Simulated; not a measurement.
# NaCl: one candidate structure

Where does NaCl go from the start given, random cell with space group Pnnm (No. 58)?

Method: DFT PBE, scalar-relativistic, plane waves, PAW.

### 1 Starting point

The structure is orthorhombic, space group Pnnm (No. 58). Conventional cell: a = 5.991 Å, b = 7.608 Å, c = 3.975 Å, α = 90.00°, β = 90.00°, γ = 90.00°. Around Na (site symmetry m) lie 2 Cl at 2.08 Å. Around Cl (site symmetry m) lie 2 Na at 2.08 Å.

Coordinates:

```cif
data_structure
_symmetry_space_group_name_H-M 'P 1'
_symmetry_Int_Tables_number 1
_cell_length_a 5.9913
_cell_length_b 7.6081
_cell_length_c 3.9753
_cell_angle_alpha 90.000
_cell_angle_beta 90.000
_cell_angle_gamma 90.000
_cell_volume 181.20
loop_
_atom_site_label
_atom_site_type_symbol
_atom_site_fract_x
_atom_site_fract_y
_atom_site_fract_z
_atom_site_occupancy
Na1 Na 0.00000 0.33152 0.00000 1
Na2 Na 0.00000 0.66848 0.00000 1
Na3 Na 0.50000 0.16848 0.50000 1
Na4 Na 0.50000 0.83152 0.50000 1
Cl1 Cl 0.51056 0.25000 0.00000 1
Cl2 Cl 0.48944 0.75000 0.00000 1
Cl3 Cl 0.01056 0.25000 0.50000 1
Cl4 Cl 0.98944 0.75000 0.50000 1
```

### 2 Rough relaxation on the coarse mesh

input.yaml

```yaml
crystal:
  lattice:
    - [5.9912786907, 0.0, 0.0]
    - [0.0, 7.6080537991, 0.0]
    - [0.0, 0.0, 3.9753486167]
  atoms:
    - { symbol: Na, position: [0.0, 0.3315162598, 0.0] }
    - { symbol: Na, position: [0.0, 0.6684837402, 0.0] }
    - { symbol: Na, position: [0.5, 0.1684837402, 0.5] }
    - { symbol: Na, position: [0.5, 0.8315162598, 0.5] }
    - { symbol: Cl, position: [0.5105639665, 0.25, 0.0] }
    - { symbol: Cl, position: [0.4894360335, 0.75, 0.0] }
    - { symbol: Cl, position: [0.0105639665, 0.25, 0.5] }
    - { symbol: Cl, position: [0.9894360335, 0.75, 0.5] }
basis:
  ecutwfc: 420
kpoints:
  mp_grid: { grid: [4, 2, 4] }
hamiltonian:
  xc: pbe
scf:
  occupations: { method: gaussian, width: 0.1 }
  lower_state_search: "off"
output:
  forces: true
  stress: true
  eigenvalues: true
relax:
  adjacent_minimum: "off"
  f_tol: 0.04
  max_steps: 70
  cell: { stress_tol: 0.4 }
```

Command:

```bash
$ dft run input.yaml --threads 1 --pin off --max-ram 2560MiB --backend cpu --events-out ev --progress --plain --runs-dir out
```

Log:

```text
Warning: RAYON_NUM_THREADS=1 ignored (pool sized by the plan → 1); use --threads N
Engine: dft, aarch64-unknown-linux-gnu
Pseudopotentials: kind: paw
Pseudopotential: Na, paw, valence charge 9, recommended cutoff 420 eV (normal), Na.paw
Pseudopotential: Cl, paw, valence charge 7, recommended cutoff 420 eV (normal), Cl.paw
Functional definition: PBE
  parameter kappa = 0.804
  parameter beta = 0.06672455060314922
  exchange = pbe_x(kappa = kappa, mu = beta*pi^2/3)
  correlation = pbe_c(beta = beta)
Crystal: 8 atoms, lattice volume = 181.204 Å³
Basis set: ecut = 420 eV, 3537 PW (Γ), exchange–correlation on 90×108×54 points (8 copies of the dense FFT grid, shifted against one another)
Bands: 40, of which v1, the nominal top of the filled ones, is band 32 counted from 1 (31 counted from 0)
Symmetry: 8 space group operations
Space group: Pnnm (ITA 58), of the structure as read, at distance tolerance 5.7e-5 Å
k-points: 18 of 32
Non-local potential: Na, projectors of the file, l = 0: 3, l = 1: 2, l = 2: 1
Non-local potential: Cl, projectors of the file, l = 0: 2, l = 1: 2, l = 2: 2
PAW form: soft (Blöchl's): semilocal exchange-correlation on the pseudo side does not see the compensation charge
PAW one-centre angular grid: Na, 110 points (default); XC on 64 Gauss nodes
PAW one-centre angular grid: Cl, 110 points (default); XC on 64 Gauss nodes
Initial density: superposition of atomic densities (neutral atoms: chi_scale 0, normalization atom), corrected by the library's trained network
Initial wavefunctions: pseudopotential atomic-orbital guess
Functional: x = pbe(κ = 0.804, μ = 0.2195149727645171), c = pbe(β = 0.06672455060314922)
SCF iter   1: F=—  HF=-10269.060863 eV  |F-HF|=—  |Δ(HF+E_count)|=         —  Δρ=2.04e-3  dr2=7.95e-3  ethr=1.77e-3  ⟨swp⟩=8.4  Hψ=3263  notcnv=0  defer=1
preconditioner: auto → Resta (q_TF=auto, 2.294 Å⁻¹)  ε∞=2.1  [insulator: Δε(μ)=4.323 eV  Ē_g=19.553 eV  σ=0.100 eV  W_gap=1.00  n_scr=42 (ndim 8)  ℏωp=20.6 eV  f_vac=0.188  D(μ)=0.00/eV (n_scr^D=0)  ε∞_Penn≈2.1]
SCF iter   2: F=—  HF=-10269.056040 eV  |F-HF|=—  |Δ(HF+E_count)|=   4.82e-3  Δρ=1.15e-3  dr2=2.88e-3  ethr=1.24e-5  ⟨swp⟩=2.2  Hψ=1209  notcnv=0  defer=2
SCF iter   3: F=—  HF=-10269.057453 eV  |F-HF|=—  |Δ(HF+E_count)|=   1.41e-3  Δρ=6.17e-4  dr2=3.91e-4  ethr=4.50e-6  ⟨swp⟩=2.0  Hψ=1190  notcnv=0  defer=2
SCF iter   4: F=—  HF=-10269.057300 eV  |F-HF|=—  |Δ(HF+E_count)|=   1.53e-4  Δρ=2.03e-4  dr2=5.09e-5  ethr=6.11e-7  ⟨swp⟩=2.1  Hψ=972  notcnv=0  defer=2
SCF iter   5: F=—  HF=-10269.057133 eV  |F-HF|=—  |Δ(HF+E_count)|=   1.67e-4  Δρ=8.59e-5  dr2=6.54e-6  ethr=7.96e-8  ⟨swp⟩=2.0  Hψ=1226  notcnv=0  defer=2
SCF iter   6: F=—  HF=-10269.057130 eV  |F-HF|=—  |Δ(HF+E_count)|=   3.33e-6  Δρ=2.28e-5  dr2=4.41e-7  ethr=1.02e-8  ⟨swp⟩=2.0  Hψ=1205  notcnv=0  defer=2
SCF iter   7: F=-10269.057130 eV  HF=-10269.057130 eV  |F-HF|=2.99e-8  |Δ(HF+E_count)|=   1.21e-7  Δρ=6.40e-6  dr2=4.26e-8  ethr=1.56e-10  ⟨swp⟩=9.6  Hψ=3271  notcnv=0
SCF 1 converged in 7 iterations: F = -10269.057130 eV  dr2 = 4.26e-8
relax step   1: F+E_penalty+E_count = -10269.05712977 eV  Δ(F+E_penalty+E_count) = +0.000e0 eV  max|allowed force component| = 2.426e0 eV/Å  Δτ_max = 0.0000 Å  P = +22.693 GPa  Ω = 181.204 Å³  (7 SCF iters, dr2 threshold 1.00e-7 eV, accepted)
[... from here on, the SCF cycles and remarks between the steps are left out ...]
relax step   2: F+E_penalty+E_count = -10272.11024924 eV  Δ(F+E_penalty+E_count) = -3.053e0 eV  max|allowed force component| = 1.466e0 eV/Å  Δτ_max = 0.0501 Å  P = +13.733 GPa  Ω = 192.092 Å³  energy of the carried Pulay correction = -4.020e-4 eV  (6 SCF iters, dr2 threshold 8.00e-7 eV, accepted)
relax step   3: F+E_penalty+E_count = -10273.99456628 eV  Δ(F+E_penalty+E_count) = -1.884e0 eV  max|allowed force component| = 7.976e-1 eV/Å  Δτ_max = 0.0635 Å  P = +7.796 GPa  Ω = 203.526 Å³  energy of the carried Pulay correction = -7.996e-4 eV  (6 SCF iters, dr2 threshold 8.00e-7 eV, accepted)
relax step   4: F+E_penalty+E_count = -10275.15222358 eV  Δ(F+E_penalty+E_count) = -1.158e0 eV  max|allowed force component| = 3.710e-1 eV/Å  Δτ_max = 0.0627 Å  P = +4.208 GPa  Ω = 214.811 Å³  energy of the carried Pulay correction = -1.170e-3 eV  (6 SCF iters, dr2 threshold 8.00e-7 eV, accepted)
relax step   5: F+E_penalty+E_count = -10275.89757411 eV  Δ(F+E_penalty+E_count) = -7.454e-1 eV  max|allowed force component| = 2.562e-1 eV/Å  Δτ_max = 0.0902 Å  P = +2.242 GPa  Ω = 225.340 Å³  energy of the carried Pulay correction = -1.497e-3 eV  (6 SCF iters, dr2 threshold 8.00e-7 eV, accepted)
relax step   6: F+E_penalty+E_count = -10276.36159744 eV  Δ(F+E_penalty+E_count) = -4.640e-1 eV  max|allowed force component| = 1.750e-1 eV/Å  Δτ_max = 0.1773 Å  P = +1.682 GPa  Ω = 228.732 Å³  energy of the carried Pulay correction = -1.599e-3 eV  (6 SCF iters, dr2 threshold 8.00e-7 eV, accepted)
relax step   7: F+E_penalty+E_count = -10276.55714502 eV  Δ(F+E_penalty+E_count) = -1.955e-1 eV  max|allowed force component| = 1.676e-1 eV/Å  Δτ_max = 0.1930 Å  P = +1.054 GPa  Ω = 234.338 Å³  energy of the carried Pulay correction = -1.763e-3 eV  (6 SCF iters, dr2 threshold 8.00e-7 eV, accepted)
relax step   8: F+E_penalty+E_count = -10276.67572812 eV  Δ(F+E_penalty+E_count) = -1.186e-1 eV  max|allowed force component| = 8.808e-2 eV/Å  Δτ_max = 0.1942 Å  P = -0.036 GPa  Ω = 245.173 Å³  energy of the carried Pulay correction = -2.070e-3 eV  (6 SCF iters, dr2 threshold 8.00e-7 eV, accepted)
relax step   9: F+E_penalty+E_count = -10276.74350265 eV  Δ(F+E_penalty+E_count) = -6.777e-2 eV  max|allowed force component| = 7.763e-2 eV/Å  Δτ_max = 0.1922 Å  P = -0.182 GPa  Ω = 246.218 Å³  energy of the carried Pulay correction = -2.099e-3 eV  (6 SCF iters, dr2 threshold 4.85e-7 eV, accepted)
relax step  10: F+E_penalty+E_count = -10276.83540408 eV  Δ(F+E_penalty+E_count) = -9.190e-2 eV  max|allowed force component| = 7.603e-2 eV/Å  Δτ_max = 0.1931 Å  P = -0.194 GPa  Ω = 244.745 Å³  energy of the carried Pulay correction = -2.058e-3 eV  (6 SCF iters, dr2 threshold 3.77e-7 eV, accepted)
relax step  11: F+E_penalty+E_count = -10276.96411284 eV  Δ(F+E_penalty+E_count) = -1.287e-1 eV  max|allowed force component| = 1.215e-1 eV/Å  Δτ_max = 0.1988 Å  P = -0.193 GPa  Ω = 241.688 Å³  energy of the carried Pulay correction = -1.973e-3 eV  (6 SCF iters, dr2 threshold 6.57e-7 eV, accepted)
relax step  12: F+E_penalty+E_count = -10277.13872020 eV  Δ(F+E_penalty+E_count) = -1.746e-1 eV  max|allowed force component| = 1.788e-1 eV/Å  Δτ_max = 0.1953 Å  P = -0.191 GPa  Ω = 236.934 Å³  energy of the carried Pulay correction = -1.838e-3 eV  (6 SCF iters, dr2 threshold 8.00e-7 eV, accepted)
relax step  13: F+E_penalty+E_count = -10277.37220107 eV  Δ(F+E_penalty+E_count) = -2.335e-1 eV  max|allowed force component| = 2.420e-1 eV/Å  Δτ_max = 0.1919 Å  P = -0.191 GPa  Ω = 230.399 Å³  energy of the carried Pulay correction = -1.648e-3 eV  (6 SCF iters, dr2 threshold 8.00e-7 eV, accepted)
relax step  14: F+E_penalty+E_count = -10277.64757520 eV  Δ(F+E_penalty+E_count) = -2.754e-1 eV  max|allowed force component| = 2.700e-1 eV/Å  Δτ_max = 0.1932 Å  P = -0.095 GPa  Ω = 222.162 Å³  energy of the carried Pulay correction = -1.400e-3 eV  (6 SCF iters, dr2 threshold 8.00e-7 eV, accepted)
relax step  15: F+E_penalty+E_count = -10277.83463825 eV  Δ(F+E_penalty+E_count) = -1.871e-1 eV  max|allowed force component| = 1.677e-1 eV/Å  Δτ_max = 0.1948 Å  P = +0.564 GPa  Ω = 212.787 Å³  energy of the carried Pulay correction = -1.105e-3 eV  (6 SCF iters, dr2 threshold 8.00e-7 eV, accepted)
relax step  16: F+E_penalty+E_count = -10277.92986103 eV  Δ(F+E_penalty+E_count) = -9.522e-2 eV  max|allowed force component| = 2.716e-2 eV/Å  Δτ_max = 0.1138 Å  P = +0.137 GPa  Ω = 219.331 Å³  energy of the carried Pulay correction = -1.312e-3 eV  (6 SCF iters, dr2 threshold 8.00e-7 eV, accepted)
relax step  17: F+E_penalty+E_count = -10277.94171970 eV  Δ(F+E_penalty+E_count) = -1.186e-2 eV  max|allowed force component| = 4.838e-3 eV/Å  Δτ_max = 0.0327 Å  P = +0.044 GPa  Ω = 220.721 Å³  energy of the carried Pulay correction = -1.355e-3 eV  (5 SCF iters, dr2 threshold 5.58e-7 eV, accepted)
relax step  18: F+E_penalty+E_count = -10277.96525060 eV  Δ(F+E_penalty+E_count) = -2.353e-2 eV  max|allowed force component| = 5.277e-3 eV/Å  Δτ_max = 0.0000 Å  P = +0.251 GPa  Ω = 220.721 Å³  stress off target by 4.57e-1 GPa  SCF on the basis re-selected at this cell (its energy is not comparable with the rows above)  (6 SCF iters)
relax step  19: F+E_penalty+E_count = -10277.97130799 eV  Δ(F+E_penalty+E_count) = -6.057e-3 eV  max|allowed force component| = 7.961e-4 eV/Å  Δτ_max = 0.0153 Å  P = -0.065 GPa  Ω = 224.706 Å³  energy of the carried Pulay correction = -8.911e-5 eV  (5 SCF iters, dr2 threshold 5.22e-7 eV, accepted)
relax step  20: F+E_penalty+E_count = -10277.97137672 eV  Δ(F+E_penalty+E_count) = -6.873e-5 eV  max|allowed force component| = 8.604e-4 eV/Å  Δτ_max = 0.0000 Å  P = -0.067 GPa  Ω = 224.706 Å³  stress off target by 1.13e-1 GPa  SCF on the basis re-selected at this cell (its energy is not comparable with the rows above)  (5 SCF iters)
basis re-selected at this cell: Δ(F+E_penalty+E_count) = -6.873e-5 eV, ΔP = -0.001 GPa vs the last step (what re-selecting the basis moved, of the pressure what is left beyond the Pulay correction that the steps carried, after the strain that the cell walked since its last selection, with what the two solves' SCF thresholds leave and, on support functions, any second-order correction that the steps lacked; it is no measure of the basis error at this ecutwfc). This SCF's stress stands 1.13e-1 GPa from its target on what of the cell is left free (relax.cell.stress_tol is 4.00e-1 GPa) and its largest allowed force component is 8.60e-4 eV/Å (relax.f_tol is 4.00e-2 eV/Å): within both
SCF converged after 5 iterations
Free energy (F): -10277.971377 eV
Harris-Foulkes:  -10277.971377 eV  (|F-HF|=3.76e-9)
Internal energy: -10277.971377 eV  (E = F + TS)
E sigma→0 (E₀):  -10277.971377 eV
Fermi energy:    1.942207 eV
--- Per-component energies (eV) ---
  E_band       = -1037.671863
  E_kinetic    = 1130.693998
  E_local      = -6915.736414  (includes V_loc(G=0)·N_el)
  E_nonlocal   = 574.159986
  E_hartree    = 2506.311150
  E_xc         = -587.471200
  E_vxc        = -692.256615  (∫ρ·V_xc dr)
  E_paw        = -3690.155570  (= ΣΔE_a)
  E_vpaw       = -147.155560  (= ΣTr[D̂ρ^β])
  E_aug_tail   = 0.000260  (compensation charges beyond the density's cutoff)
  E_ewald      = -3295.773588
  E_smearing   = -0.000000  (= −TS)
  E_closure    = -0.000000  (closes the sum)
  Σ components = -10277.971377   (vs F -10277.971377, Δ=0.00e0)
--- Forces (eV/Å), atoms counted from 1 ---
  atom   1  Na    -0.00000067    -0.00071878    -0.00000000
  atom   2  Na     0.00000067     0.00071878     0.00000000
  atom   3  Na    -0.00000067     0.00071878     0.00000000
  atom   4  Na     0.00000067    -0.00071878    -0.00000000
  atom   5  Cl    -0.00011614    -0.00086042    -0.00000000
  atom   6  Cl     0.00011614     0.00086042     0.00000000
  atom   7  Cl    -0.00011614     0.00086042     0.00000000
  atom   8  Cl     0.00011614    -0.00086042    -0.00000000
  max |Σ_I F_I| component: 1.36e-20 eV/Å
--- Stress (GPa, compression-positive) ---
       -0.082786       0.000000       0.000000
        0.000000      -0.112602      -0.000000
        0.000000      -0.000000      -0.004409
  P = ⅓ Tr σ = -0.0666 GPa (-0.666 kbar)
--- Band table (eV; the first three rows and the last of 18) ---
  k-point 0: bands = ["-49.4518", "-49.4515", "-49.4512", "-49.4510", "-21.3783", "-21.3783", "-21.3767", "-21.3744", "-21.3743", "-21.3741", "-21.3704", "-21.3702", "-21.3684", "-21.3677", "-21.3627", "-21.3574", "-12.8945", "-12.7455", "-12.6443", "-12.5819", "-1.8042", "-1.6398", "-1.3406", "-1.3183", "-1.1801", "-1.1777", "-1.1214", "-0.9094", "-0.7240", "-0.7120", "-0.6232", "-0.4243", "4.3087", "6.7854", "6.9611", "7.0916", "8.2341", "8.3795", "9.1176", "9.3738"]
[... 3 lines left out ...]
--- Relaxed structure (18 steps of the walk, 18 accepted, 2 SCFs on fresh bases) ---
  F+E_penalty+E_count = -10277.97137672 eV   max|allowed force component| = 8.604e-4 eV/Å   (the final SCF, on the basis selected at the relaxed cell)
  cell:  # Å, volume = 224.7062 Å³
    - [5.66455709568554, -1.8530266230167528e-32, -5.9388611164085754e-33]
    - [-2.3530746885401352e-32, 8.39327039710265, 1.2336370982952528e-16]
    - [-3.9405683732481905e-33, 6.44598166852865e-17, 4.726263268363487]
  atoms:
    - { symbol: Na, position: [0.25001325342896824, 0.33479412144018067, 3.4823242490898653e-19] }
    - { symbol: Na, position: [-0.25001325342896824, 0.6652058785598193, -3.4823242490898036e-19] }
    - { symbol: Na, position: [0.7500132534289682, 0.16520587855981925, 0.5] }
    - { symbol: Na, position: [0.2499867465710318, 0.8347941214401807, 0.5] }
    - { symbol: Cl, position: [0.7500179050204182, 0.3357445239116052, 9.109299525759767e-18] }
    - { symbol: Cl, position: [0.24998209497958163, 0.6642554760883951, -9.109299525759762e-18] }
    - { symbol: Cl, position: [0.2500179050204182, 0.16425547608839497, 0.5] }
    - { symbol: Cl, position: [0.7499820949795818, 0.835744523911605, 0.5] }
```

Run time: 2.4 min. Hardware: 1 thread of Arm Neoverse V2, shared host; peak memory 0.46 GiB.

Relaxation path:

```
step  energy from step 1 (eV/cell)  largest force component (eV/Å)  pressure (GPa)  volume (Å³)
   1                        0.0000                          2.4257           22.69       181.20
   2                       -3.0531                          1.4659           13.73       192.09
   3                       -4.9374                          0.7976            7.80       203.53
   4                       -6.0951                          0.3710            4.21       214.81
   5                       -6.8404                          0.2562            2.24       225.34
   6                       -7.3045                          0.1750            1.68       228.73
   7                       -7.5000                          0.1676            1.05       234.34
   8                       -7.6186                          0.0881           -0.04       245.17
   9                       -7.6864                          0.0776           -0.18       246.22
  10                       -7.7783                          0.0760           -0.19       244.74
  11                       -7.9070                          0.1215           -0.19       241.69
  12                       -8.0816                          0.1788           -0.19       236.93
  13                       -8.3151                          0.2420           -0.19       230.40
  14                       -8.5904                          0.2700           -0.10       222.16
  15                       -8.7775                          0.1677            0.56       212.79
  16                       -8.8727                          0.0272            0.14       219.33
  17                       -8.8846                          0.0048            0.04       220.72
  18                       -8.9081                          0.0053            0.25       220.72
  19                       -8.9142                          0.0008           -0.07       224.71
  20                       -8.9142                          0.0009           -0.07       224.71
```

Step 1 is the start. Steps 18, 20 each repeat the geometry before them on a plane-wave basis chosen anew, so the energy can jump there without any move.

|  | before | after | change |
| --- | --- | --- | --- |
| a (Å) | 5.991 | 5.665 | -5.5 % |
| b (Å) | 7.608 | 8.393 | +10.3 % |
| c (Å) | 3.975 | 4.726 | +18.9 % |
| volume (Å³/atom) | 22.65 | 28.09 | +24.0 % |
| shortest distance (Å) | 2.083 | 2.763 | +32.6 % |
| space group (0.01 Å) | Pnnm | Cmcm | changed |

(Part 1 of 3 ends here.)
